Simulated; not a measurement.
# Sn3O: vibrations against volume, part 3 of 4

The task, for Sn3O: derive Grüneisen parameters.

DFT PBE, scalar-relativistic, plane waves, PAW. This is a trial structure built by rule; it need not be a known or stable form of this composition.

**5. The cell at 1.02 of its volume**

input.yaml reads:

```yaml
crystal:
  lattice:
    - [2.9167667538, 1.6839960705, 6.3311626267]
    - [-2.9167667538, 1.6839960705, 6.3311626267]
    - [0.0, -3.367992141, 6.3311626267]
  atoms:
    - { symbol: Sn, position: [0.0814622179, 0.4185377821, 0.75] }
    - { symbol: Sn, position: [0.75, 0.0814622179, 0.4185377821] }
    - { symbol: Sn, position: [0.4185377821, 0.75, 0.0814622179] }
    - { symbol: Sn, position: [0.9185377821, 0.5814622179, 0.25] }
    - { symbol: Sn, position: [0.25, 0.9185377821, 0.5814622179] }
    - { symbol: Sn, position: [0.5814622179, 0.25, 0.9185377821] }
    - { symbol: O, position: [0.5, 0.5, 0.5] }
    - { symbol: O, position: [0.0, 0.0, 0.0] }
basis:
  ecutwfc: 420
kpoints:
  mp_grid: { grid: [6, 6, 6] }
hamiltonian:
  xc: pbe
scf:
  occupations: { method: fermi_dirac, width: 0.15 }
output:
  forces: true
  stress: true
  eigenvalues: true
relax:
  adjacent_minimum: "off"
  f_tol: 0.001
  max_steps: 60
  cell: { stress_tol: 0.01, fix: [volume] }
```

On the command line:

```bash
$ dft run input.yaml --threads 2 --pin off --max-ram 7168MiB --backend cpu --events-out ev --progress --plain --runs-dir out
```

What it wrote:

```text
Warning: RAYON_NUM_THREADS=2 ignored (pool sized by the plan → 2); use --threads N
band count auto-derived: 59 (N_el = 96.0; filled up to band 48; 58 by the electrons, moments and atoms)
[... 9 set-up lines as earlier in the session ...]
Crystal: 8 atoms, lattice volume = 186.585 Å³
Basis set: ecut = 420 eV, 3627 PW (Γ), exchange–correlation on 96×96×96 points (8 copies of the dense FFT grid, shifted against one another)
Bands: 59, of which v1, the nominal top of the filled ones, is band 48 counted from 1 (47 counted from 0)
[... 1 set-up line as earlier in the session ...]
Space group: R-3c (ITA 167), of the structure as read, at distance tolerance 5.7e-5 Å
k-points: 32 of 216
[... 8 set-up lines as earlier in the session ...]
SCF iter   1: F=—  HF=-37277.164109 eV  |F-HF|=—  |Δ(HF+E_count)|=         —  Δρ=4.48e-3  dr2=7.21e-2  ethr=1.77e-3  ⟨swp⟩=7.1  Hψ=7416  notcnv=0
preconditioner: auto → Kerker (q_TF=auto, 2.442 Å⁻¹)  [metal: Δε(μ)=0.027 eV  Ē_g=18.275 eV  σ=0.150 eV  W_gap=0.05  n_scr=46 (ndim 8)  ℏωp=26.6 eV  f_vac=0.000  D(μ)=4.40/eV (n_scr^D=22)]
SCF iter   2: F=—  HF=-37277.153009 eV  |F-HF|=—  |Δ(HF+E_count)|=   1.11e-2  Δρ=2.21e-3  dr2=2.38e-2  ethr=7.51e-5  ⟨swp⟩=1.0  Hψ=2176  notcnv=0
SCF iter   3: F=—  HF=-37277.149093 eV  |F-HF|=—  |Δ(HF+E_count)|=   3.92e-3  Δρ=8.24e-4  dr2=1.93e-3  ethr=2.48e-5  ⟨swp⟩=2.9  Hψ=3396  notcnv=0
SCF iter   4: F=—  HF=-37277.148330 eV  |F-HF|=—  |Δ(HF+E_count)|=   7.63e-4  Δρ=3.23e-4  dr2=4.16e-4  ethr=2.02e-6  ⟨swp⟩=2.5  Hψ=3502  notcnv=0
SCF iter   5: F=—  HF=-37277.148226 eV  |F-HF|=—  |Δ(HF+E_count)|=   1.04e-4  Δρ=1.11e-4  dr2=2.00e-5  ethr=4.34e-7  ⟨swp⟩=3.0  Hψ=3763  notcnv=0
SCF iter   6: F=—  HF=-37277.148243 eV  |F-HF|=—  |Δ(HF+E_count)|=   1.73e-5  Δρ=1.88e-5  dr2=8.71e-7  ethr=2.08e-8  ⟨swp⟩=2.3  Hψ=3423  notcnv=0
SCF iter   7: F=-37277.148243 eV  HF=-37277.148243 eV  |F-HF|=2.74e-9  |Δ(HF+E_count)|=   1.66e-7  Δρ=5.32e-6  dr2=7.03e-8  ethr=1.04e-10  ⟨swp⟩=7.8  Hψ=7826  notcnv=0
SCF 1 converged in 7 iterations: F = -37277.148243 eV  dr2 = 7.03e-8
relax step   1: F+E_penalty+E_count = -37277.14824300 eV  Δ(F+E_penalty+E_count) = +0.000e0 eV  max|allowed force component| = 4.440e-2 eV/Å  Δτ_max = 0.0000 Å  P = -1.120 GPa  Ω = 186.585 Å³  fix = [volume]  reactions: volume -1.120 GPa  (7 SCF iters, dr2 threshold 1.00e-7 eV, accepted)
[... 2 set-up lines as earlier in the session ...]
iter 1 solved again at ethr=9.05e-6 eV; its pass at ethr=3.10e-3 eV (dr2=8.69e-3 eV) is discarded
SCF iter   1: F=—  HF=-37277.143727 eV  |F-HF|=—  |Δ(HF+E_count)|=         —  Δρ=1.92e-3  dr2=8.63e-3  ethr=9.05e-6  ⟨swp⟩=2.0  Hψ=8046  notcnv=0
preconditioner: auto → Kerker (q_TF=auto, 2.442 Å⁻¹)  [metal: Δε(μ)=0.025 eV  Ē_g=18.332 eV  σ=0.150 eV  W_gap=0.04  n_scr=46 (ndim 8)  ℏωp=26.6 eV  f_vac=0.000  D(μ)=4.41/eV (n_scr^D=22)]
SCF iter   2: F=—  HF=-37277.142400 eV  |F-HF|=—  |Δ(HF+E_count)|=   1.33e-3  Δρ=9.29e-4  dr2=2.42e-3  ethr=8.99e-6  ⟨swp⟩=1.0  Hψ=1888  notcnv=0
SCF iter   3: F=—  HF=-37277.142023 eV  |F-HF|=—  |Δ(HF+E_count)|=   3.78e-4  Δρ=2.19e-4  dr2=1.64e-4  ethr=2.52e-6  ⟨swp⟩=2.3  Hψ=2613  notcnv=0
SCF iter   4: F=—  HF=-37277.142000 eV  |F-HF|=—  |Δ(HF+E_count)|=   2.29e-5  Δρ=7.37e-5  dr2=1.21e-5  ethr=1.71e-7  ⟨swp⟩=2.0  Hψ=2354  notcnv=0
SCF iter   5: F=—  HF=-37277.142014 eV  |F-HF|=—  |Δ(HF+E_count)|=   1.47e-5  Δρ=1.93e-5  dr2=8.05e-7  ethr=1.26e-8  ⟨swp⟩=2.8  Hψ=3732  notcnv=0
SCF iter   6: F=-37277.142015 eV  HF=-37277.142015 eV  |F-HF|=1.59e-8  |Δ(HF+E_count)|=   2.70e-7  Δρ=6.09e-6  dr2=7.13e-8  ethr=1.28e-10  ⟨swp⟩=7.3  Hψ=7978  notcnv=0
SCF 2 converged in 6 iterations: F = -37277.142015 eV  dr2 = 7.13e-8
relax step   2: F+E_penalty+E_count = -37277.14201474 eV  Δ(F+E_penalty+E_count) = +6.228e-3 eV  max|allowed force component| = 9.509e-2 eV/Å  Δτ_max = 0.0395 Å  P = -0.623 GPa  Ω = 186.585 Å³  energy of the carried Pulay correction = +1.439e-14 eV  fix = [volume]  (6 SCF iters, dr2 threshold 1.23e-7 eV, rejected (line search))
Basis set: ecut = 420 eV, 3645 PW (Γ), exchange–correlation on 96×96×96 points (8 copies of the dense FFT grid, shifted against one another)
iter 1 solved again at ethr=3.11e-6 eV; its pass at ethr=3.10e-3 eV (dr2=2.98e-3 eV) is discarded
SCF iter   1: F=—  HF=-37277.150813 eV  |F-HF|=—  |Δ(HF+E_count)|=         —  Δρ=1.18e-3  dr2=3.01e-3  ethr=3.11e-6  ⟨swp⟩=2.3  Hψ=8919  notcnv=0
preconditioner: auto → Kerker (q_TF=auto, 2.442 Å⁻¹)  [metal: Δε(μ)=0.041 eV  Ē_g=18.306 eV  σ=0.150 eV  W_gap=0.07  n_scr=46 (ndim 8)  ℏωp=26.6 eV  f_vac=0.000  D(μ)=4.37/eV (n_scr^D=22)]
SCF iter   2: F=—  HF=-37277.150357 eV  |F-HF|=—  |Δ(HF+E_count)|=   4.56e-4  Δρ=5.58e-4  dr2=7.64e-4  ethr=3.11e-6  ⟨swp⟩=1.0  Hψ=1888  notcnv=0
SCF iter   3: F=—  HF=-37277.150239 eV  |F-HF|=—  |Δ(HF+E_count)|=   1.18e-4  Δρ=1.35e-4  dr2=6.25e-5  ethr=7.96e-7  ⟨swp⟩=2.3  Hψ=2332  notcnv=0
SCF iter   4: F=—  HF=-37277.150226 eV  |F-HF|=—  |Δ(HF+E_count)|=   1.33e-5  Δρ=4.20e-5  dr2=3.97e-6  ethr=6.51e-8  ⟨swp⟩=3.0  Hψ=3851  notcnv=0
SCF iter   5: F=—  HF=-37277.150244 eV  |F-HF|=—  |Δ(HF+E_count)|=   1.84e-5  Δρ=1.16e-5  dr2=2.51e-7  ethr=4.13e-9  ⟨swp⟩=2.6  Hψ=3540  notcnv=0
SCF iter   6: F=—  HF=-37277.150244 eV  |F-HF|=—  |Δ(HF+E_count)|=   8.50e-8  Δρ=3.11e-6  dr2=2.02e-8  ethr=2.62e-10  ⟨swp⟩=3.0  Hψ=3775  notcnv=0
SCF iter   7: F=—  HF=-37277.150244 eV  |F-HF|=—  |Δ(HF+E_count)|=   7.29e-9  Δρ=5.22e-7  dr2=3.96e-10  ethr=2.10e-11  ⟨swp⟩=3.0  Hψ=4032  notcnv=0
SCF iter   8: F=—  HF=-37277.150244 eV  |F-HF|=—  |Δ(HF+E_count)|=  2.18e-10  Δρ=1.39e-7  dr2=4.35e-11  ethr=1.00e-12  ⟨swp⟩=2.2  Hψ=3450  notcnv=0
SCF iter   9: F=—  HF=-37277.150244 eV  |F-HF|=—  |Δ(HF+E_count)|=  1.46e-11  Δρ=4.59e-8  dr2=5.15e-12  ethr=1.00e-12  ⟨swp⟩=1.0  Hψ=1888  notcnv=0
SCF iter  10: F=-37277.150244 eV  HF=-37277.150244 eV  |F-HF|=1.46e-11  |Δ(HF+E_count)|=    0.00e0  Δρ=1.76e-8  dr2=8.29e-13  ethr=1.00e-12  ⟨swp⟩=5.9  Hψ=7324  notcnv=0
SCF 3 converged in 10 iterations: F = -37277.150244 eV  dr2 = 8.29e-13
relax step   3: F+E_penalty+E_count = -37277.15024397 eV  Δ(F+E_penalty+E_count) = -2.001e-3 eV  max|allowed force component| = 3.251e-3 eV/Å  Δτ_max = 0.0146 Å  P = -0.946 GPa  Ω = 186.585 Å³  fix = [volume]  reactions: volume -0.946 GPa  (10 SCF iters, accepted)
[... 11 lines left out ...]
relax step   4: F+E_penalty+E_count = -37277.15040607 eV  Δ(F+E_penalty+E_count) = -1.621e-4 eV  max|allowed force component| = 2.044e-3 eV/Å  Δτ_max = 0.0011 Å  P = -0.932 GPa  Ω = 186.585 Å³  fix = [volume]  reactions: volume -0.932 GPa  (6 SCF iters, dr2 threshold 1.30e-8 eV, accepted)
[... 9 lines left out ...]
relax step   5: F+E_penalty+E_count = -37277.15044087 eV  Δ(F+E_penalty+E_count) = -3.480e-5 eV  max|allowed force component| = 5.975e-5 eV/Å  Δτ_max = 0.0003 Å  P = -0.927 GPa  Ω = 186.585 Å³  energy of the carried Pulay correction = -2.936e-17 eV  fix = [volume]  reactions: volume -0.927 GPa  (6 SCF iters, dr2 threshold 2.53e-9 eV, accepted)
[... 20 lines left out ...]
relax step   6: F+E_penalty+E_count = -37277.15039237 eV  Δ(F+E_penalty+E_count) = +4.850e-5 eV  max|allowed force component| = 5.036e-5 eV/Å  Δτ_max = 0.0000 Å  P = -0.926 GPa  Ω = 186.585 Å³  fix = [volume]  reactions: volume -0.926 GPa  stress off target by 1.22e-2 GPa on what of the cell is left free  SCF on the basis re-selected at this cell (its energy is not comparable with the rows above)  (10 SCF iters)
[... 10 lines left out ...]
relax step   7: F+E_penalty+E_count = -37277.15040303 eV  Δ(F+E_penalty+E_count) = -1.066e-5 eV  max|allowed force component| = 2.748e-5 eV/Å  Δτ_max = 0.0005 Å  P = -0.920 GPa  Ω = 186.585 Å³  energy of the carried Pulay correction = +3.992e-6 eV  fix = [volume]  reactions: volume -0.920 GPa  (6 SCF iters, dr2 threshold 3.71e-10 eV, accepted)
iter 1 solved again at ethr=4.90e-7 eV; its pass at ethr=3.10e-3 eV (dr2=4.70e-4 eV) is discarded
SCF iter   1: F=—  HF=-37277.150364 eV  |F-HF|=—  |Δ(HF+E_count)|=         —  Δρ=4.34e-6  dr2=2.48e-8  ethr=4.90e-7  ⟨swp⟩=3.0  Hψ=11451  notcnv=0
eigensolver tolerance schedule: the retry pair's looser diagonalisation over-reported the residual by 18956.49 of it (diagonalisation noise at an unbounded share of the residual, at the tolerance the schedule requests for it); recorded, not acted on — ethr = c·dr2/N_el stays at c = 1.0e-1
preconditioner: auto → Kerker (q_TF=auto, 2.442 Å⁻¹)  [metal: Δε(μ)=0.038 eV  Ē_g=18.314 eV  σ=0.150 eV  W_gap=0.06  n_scr=46 (ndim 8)  ℏωp=26.6 eV  f_vac=0.000  D(μ)=4.33/eV (n_scr^D=22)]
SCF iter   2: F=—  HF=-37277.150390 eV  |F-HF|=—  |Δ(HF+E_count)|=   2.65e-5  Δρ=2.43e-6  dr2=7.07e-9  ethr=2.58e-11  ⟨swp⟩=4.0  Hψ=5337  notcnv=0
SCF iter   3: F=—  HF=-37277.150390 eV  |F-HF|=—  |Δ(HF+E_count)|=  1.60e-10  Δρ=1.58e-6  dr2=2.83e-9  ethr=7.36e-12  ⟨swp⟩=1.0  Hψ=1888  notcnv=0
SCF iter   4: F=—  HF=-37277.150390 eV  |F-HF|=—  |Δ(HF+E_count)|=  5.46e-10  Δρ=2.11e-7  dr2=3.75e-11  ethr=2.95e-12  ⟨swp⟩=2.0  Hψ=2440  notcnv=0
SCF iter   5: F=—  HF=-37277.150390 eV  |F-HF|=—  |Δ(HF+E_count)|=  3.64e-11  Δρ=3.65e-8  dr2=4.05e-12  ethr=1.00e-12  ⟨swp⟩=1.0  Hψ=1888  notcnv=0
iter 6 did not close the SCF: its close was put off for the readings that it lacked (scf_convergence_deferred on its scf_iter line)
SCF iter   6: F=-37277.150390 eV  HF=-37277.150390 eV  |F-HF|=7.28e-12  |Δ(HF+E_count)|=  1.46e-11  Δρ=3.35e-8  dr2=2.36e-12  ethr=1.00e-12  ⟨swp⟩=1.0  Hψ=1888  notcnv=0
iter 7 did not close the SCF: its close was put off for the readings that it lacked (scf_convergence_deferred on its scf_iter line)
SCF iter   7: F=-37277.150390 eV  HF=-37277.150390 eV  |F-HF|=0.00e0  |Δ(HF+E_count)|=  1.46e-11  Δρ=9.64e-9  dr2=1.81e-13  ethr=1.00e-12  ⟨swp⟩=1.0  Hψ=1888  notcnv=0
iter 8 did not close the SCF: its close was put off for the readings that it lacked (scf_convergence_deferred on its scf_iter line)
SCF iter   8: F=-37277.150390 eV  HF=-37277.150390 eV  |F-HF|=2.18e-11  |Δ(HF+E_count)|=  1.46e-11  Δρ=3.59e-9  dr2=1.93e-14  ethr=1.00e-12  ⟨swp⟩=1.0  Hψ=1888  notcnv=0
iter 9 did not close the SCF: its close was put off for the readings that it lacked (scf_convergence_deferred on its scf_iter line)
SCF iter   9: F=-37277.150390 eV  HF=-37277.150390 eV  |F-HF|=7.28e-12  |Δ(HF+E_count)|=  1.46e-11  Δρ=1.22e-9  dr2=2.65e-15  ethr=1.00e-12  ⟨swp⟩=1.0  Hψ=1888  notcnv=0
SCF iter  10: F=-37277.150390 eV  HF=-37277.150390 eV  |F-HF|=0.00e0  |Δ(HF+E_count)|=  1.46e-11  Δρ=1.33e-10  dr2=3.94e-17  ethr=1.00e-12  ⟨swp⟩=3.0  Hψ=4733  notcnv=0
SCF 8 converged in 10 iterations: F = -37277.150390 eV  dr2 = 3.94e-17
relax step   8: F+E_penalty+E_count = -37277.15039042 eV  Δ(F+E_penalty+E_count) = +1.262e-5 eV  max|allowed force component| = 2.182e-5 eV/Å  Δτ_max = 0.0000 Å  P = -0.920 GPa  Ω = 186.585 Å³  fix = [volume]  reactions: volume -0.920 GPa  stress off target by 9.74e-4 GPa on what of the cell is left free  SCF on the basis re-selected at this cell (its energy is not comparable with the rows above)  (10 SCF iters)
basis re-selected at this cell: Δ(F+E_penalty+E_count) = +1.262e-5 eV, ΔP = +0.000 GPa vs the last step (what re-selecting the basis moved, of the pressure what is left beyond the Pulay correction that the steps carried, after the strain that the cell walked since its last selection, with what the two solves' SCF thresholds leave and, on support functions, any second-order correction that the steps lacked; it is no measure of the basis error at this ecutwfc). This SCF's stress stands 9.74e-4 GPa from its target on what of the cell is left free (relax.cell.stress_tol is 1.00e-2 GPa) and its largest allowed force component is 2.18e-5 eV/Å (relax.f_tol is 1.00e-3 eV/Å): within both
SCF converged after 10 iterations
Free energy (F): -37277.150390 eV
Harris-Foulkes:  -37277.150390 eV  (|F-HF|=0.00e0)
Internal energy: -37276.834157 eV  (E = F + TS)
E sigma→0 (E₀):  -37276.992274 eV
Entropy (-TS):   -0.316234 eV (-39.529 meV/atom)
Fermi energy:    9.953652 eV
--- Per-component energies (eV) ---
  E_band       = -554.191444
  E_kinetic    = 1457.420890
  E_local      = -5949.347012  (includes V_loc(G=0)·N_el)
  E_nonlocal   = -100.657925
  E_hartree    = 3491.009571
  E_xc         = -2443.414668
  E_vxc        = -763.566782  (∫ρ·V_xc dr)
  E_paw        = -25119.480866  (= ΣΔE_a)
  E_vpaw       = -2180.064379  (= ΣTr[D̂ρ^β])
  E_aug_tail   = 0.004623  (compensation charges beyond the density's cutoff)
  E_ewald      = -8612.368769
  E_smearing   = -0.316234  (= −TS)
  E_closure    = -0.000000  (closes the sum)
  Σ components = -37277.150390   (vs F -37277.150390, Δ=0.00e0)
--- Forces (eV/Å), atoms counted from 1 ---
  atom   1  Sn     0.00002182    -0.00000000    -0.00000000
  atom   2  Sn    -0.00001091     0.00001890     0.00000000
  atom   3  Sn    -0.00001091    -0.00001890    -0.00000000
  atom   4  Sn    -0.00002182     0.00000000     0.00000000
  atom   5  Sn     0.00001091    -0.00001890    -0.00000000
  atom   6  Sn     0.00001091     0.00001890     0.00000000
  atom   7  O     -0.00000000     0.00000000    -0.00000000
  atom   8  O      0.00000000     0.00000000     0.00000000
  max |Σ_I F_I| component: 8.10e-18 eV/Å
--- Stress (GPa, compression-positive) ---
       -0.920244       0.000000       0.000000
        0.000000      -0.920244      -0.000000
        0.000000      -0.000000      -0.918784
  P = ⅓ Tr σ = -0.9198 GPa (-9.198 kbar)
--- Band table (eV; the first three rows and the last of 32) ---
  k-point 0: bands = ["-11.7986", "-11.7319", "-11.7262", "-11.7121", "-11.7106", "-11.7106", "-11.6968", "-11.6968", "-11.6859", "-11.6716", "-11.6716", "-11.6628", "-11.6628", "-11.6558", "-11.6382", "-11.6382", "-11.6300", "-11.6300", "-11.6185", "-11.6140", "-11.6123", "-11.6123", "-11.6116", "-11.6104", "-11.6073", "-11.6073", "-11.6021", "-11.6021", "-11.5822", "-11.5822", "-8.2520", "-8.1548", "0.6165", "1.2484", "3.4387", "3.4387", "4.8616", "4.8616", "4.8994", "4.9320", "4.9320", "6.2221", "6.5566", "7.8578", "7.8578", "8.5844", "8.5844", "9.4816", "9.7505", "10.4197", "10.4197", "10.7598", "10.8029", "12.5301", "12.5301", "14.0436", "14.0436", "14.8138", "16.3305"]
  k-point 1: bands = ["-11.8005", "-11.7486", "-11.7241", "-11.7093", "-11.7061", "-11.7046", "-11.6977", "-11.6953", "-11.6846", "-11.6820", "-11.6754", "-11.6680", "-11.6652", "-11.6588", "-11.6542", "-11.6432", "-11.6403", "-11.6395", "-11.6289", "-11.6239", "-11.6226", "-11.6211", "-11.6061", "-11.6015", "-11.5996", "-11.5880", "-11.5816", "-11.5768", "-11.5768", "-11.5657", "-8.2426", "-8.1582", "0.6887", "1.3851", "3.0633", "3.3672", "4.0992", "4.1018", "5.0666", "5.3154", "5.6565", "6.5161", "6.9297", "7.6725", "7.8876", "8.1200", "8.7344", "9.6582", "9.8569", "9.9646", "11.1619", "11.2366", "12.1081", "12.1595", "12.6644", "13.6672", "13.8746", "14.9531", "15.2736"]
  k-point 2: bands = ["-11.8012", "-11.7766", "-11.7327", "-11.7321", "-11.7138", "-11.7065", "-11.6939", "-11.6930", "-11.6885", "-11.6871", "-11.6792", "-11.6668", "-11.6636", "-11.6521", "-11.6509", "-11.6443", "-11.6397", "-11.6390", "-11.6302", "-11.6253", "-11.6236", "-11.6208", "-11.6099", "-11.6024", "-11.5924", "-11.5857", "-11.5720", "-11.5602", "-11.5518", "-11.5503", "-8.2187", "-8.1698", "0.9412", "1.7827", "2.2117", "3.2286", "3.2857", "3.6211", "5.4282", "5.5282", "6.3762", "6.8354", "6.9333", "7.3723", "7.5367", "8.1154", "8.8793", "10.0420", "10.4604", "10.9297", "11.2810", "12.3162", "12.3189", "12.6791", "13.3963", "13.6305", "13.8234", "14.4031", "14.6463"]
  k-point 31: bands = ["-11.7806", "-11.7806", "-11.7191", "-11.7191", "-11.7029", "-11.7029", "-11.7029", "-11.7029", "-11.6593", "-11.6593", "-11.6593", "-11.6593", "-11.6519", "-11.6519", "-11.6399", "-11.6399", "-11.6399", "-11.6399", "-11.6241", "-11.6241", "-11.6130", "-11.6130", "-11.6130", "-11.6130", "-11.6057", "-11.6057", "-11.5919", "-11.5919", "-11.5919", "-11.5919", "-8.2038", "-8.2038", "0.8206", "0.8206", "3.7260", "3.7260", "3.7260", "3.7260", "5.6721", "5.6721", "6.8791", "6.8791", "6.8791", "6.8791", "8.2295", "8.2295", "9.2708", "9.2708", "9.2708", "9.2708", "9.3729", "9.3729", "12.9796", "12.9796", "12.9796", "12.9796", "13.1238", "13.1238", "16.9501"]
--- Relaxed structure (6 steps of the walk, 5 accepted, 2 SCFs on fresh bases) ---
  F+E_penalty+E_count = -37277.15039042 eV   max|allowed force component| = 2.182e-5 eV/Å   (the final SCF, on the basis selected at the relaxed cell)
  cell:  # Å, volume = 186.5853 Å³
    - [2.906902992660755, 1.6783012253208154, 6.3742015777291865]
    - [-2.906902992660755, 1.6783012253208154, 6.3742015777291865]
    - [1.1498081285128969e-34, -3.3566024506416308, 6.3742015777291865]
  atoms:
    - { symbol: Sn, position: [0.08427463771108251, 0.41572536228891754, 0.75] }
    - { symbol: Sn, position: [0.75, 0.08427463771108251, 0.41572536228891754] }
    - { symbol: Sn, position: [0.41572536228891754, 0.75, 0.08427463771108257] }
    - { symbol: Sn, position: [0.9157253622889175, 0.5842746377110826, 0.25000000000000006] }
    - { symbol: Sn, position: [0.25000000000000006, 0.9157253622889177, 0.5842746377110825] }
    - { symbol: Sn, position: [0.5842746377110825, 0.2500000000000001, 0.9157253622889175] }
    - { symbol: O, position: [0.5000000000000001, 0.5000000000000001, 0.5000000000000001] }
    - { symbol: O, position: [-3.469725654568283e-20, 8.030167049320276e-20, -4.560441394751997e-20] }
```

Run time: 73 s. Hardware: 2 threads of Intel Xeon Platinum 8488C (Sapphire Rapids), shared host; peak memory 0.74 GiB.

The steps of the relaxation:

| step | E - E(step 1) (eV/cell) | largest force component (eV/Å) | pressure (GPa) | volume (Å³) |
| --- | --- | --- | --- | --- |
| 1 | 0.0000 | 0.0444 | -1.12 | 186.59 |
| 2 | 0.0062 | 0.0951 | -0.62 | 186.59 |
| 3 | -0.0020 | 0.0033 | -0.95 | 186.59 |
| 4 | -0.0022 | 0.0020 | -0.93 | 186.59 |
| 5 | -0.0022 | 0.0001 | -0.93 | 186.59 |
| 6 | -0.0021 | 0.0001 | -0.93 | 186.59 |
| 7 | -0.0022 | 0.0000 | -0.92 | 186.59 |
| 8 | -0.0021 | 0.0000 | -0.92 | 186.59 |

Step 1 is the start. Steps 6, 8 each repeat the geometry before them on a plane-wave basis chosen anew, so the energy can jump there without any move. Step 2 was tried and not accepted.

Lengths and angles in the start's conventional setting:

|  | before | after | change |
| --- | --- | --- | --- |
| a (Å) | 5.834 | 5.814 | -0.3 % |
| b (Å) | 5.834 | 5.814 | -0.3 % |
| c (Å) | 18.993 | 19.123 | +0.7 % |
| volume (Å³/atom) | 23.32 | 23.32 | 0.0 % |
| shortest distance (Å) | 2.512 | 2.507 | -0.2 % |
| space group (0.01 Å) | R-3c | R-3c | same |

Forces and stress were held to the start's 12 operations: a distortion of lower symmetry was not tested.

**6. The same system, input altered**

input.yaml reads:

```yaml
crystal:
  lattice:
    - [2.9069029927, 1.6783012253, 6.3742015777]
    - [-2.9069029927, 1.6783012253, 6.3742015777]
    - [0.0, -3.3566024506, 6.3742015777]
  atoms:
    - { symbol: Sn, position: [0.0842746377, 0.4157253623, 0.75] }
    - { symbol: Sn, position: [0.75, 0.0842746377, 0.4157253623] }
    - { symbol: Sn, position: [0.4157253623, 0.75, 0.0842746377] }
    - { symbol: Sn, position: [0.9157253623, 0.5842746377, 0.25] }
    - { symbol: Sn, position: [0.25, 0.9157253623, 0.5842746377] }
    - { symbol: Sn, position: [0.5842746377, 0.25, 0.9157253623] }
    - { symbol: O, position: [0.5, 0.5, 0.5] }
    - { symbol: O, position: [0.0, 0.0, 0.0] }
basis:
  ecutwfc: 420
kpoints:
  mp_grid: { grid: [6, 6, 6] }
hamiltonian:
  xc: pbe
scf:
  occupations: { method: fermi_dirac, width: 0.15 }
  convergence: { dr2_threshold: 0.0 }
  max_iter: 60
output:
  forces: true
  eigenvalues: true
  stress: true
```

On the command line:

```bash
$ dft run input.yaml --threads 2 --pin off --max-ram 7168MiB --backend cpu --events-out ev --progress --plain --runs-dir out
```

What it wrote:

```text
Error: invalid value for `scf.convergence.dr2_threshold`: must be finite and > 0; got 0 eV
```

It took 0.03 s on 2 threads of Intel Xeon Platinum 8488C (Sapphire Rapids), shared host; peak memory 0.042 GiB.

**7. What went wrong**

The program refused the input before any cycle. It says: «invalid value for `scf.convergence.dr2_threshold`: must be finite and > 0; got 0 eV»

Look at the input: scf.convergence.dr2_threshold is 0.0. A value lies outside the range that the key allows.

What to do: delete scf.convergence.dr2_threshold (the default then holds).

(Continued in part 4 of 4.)
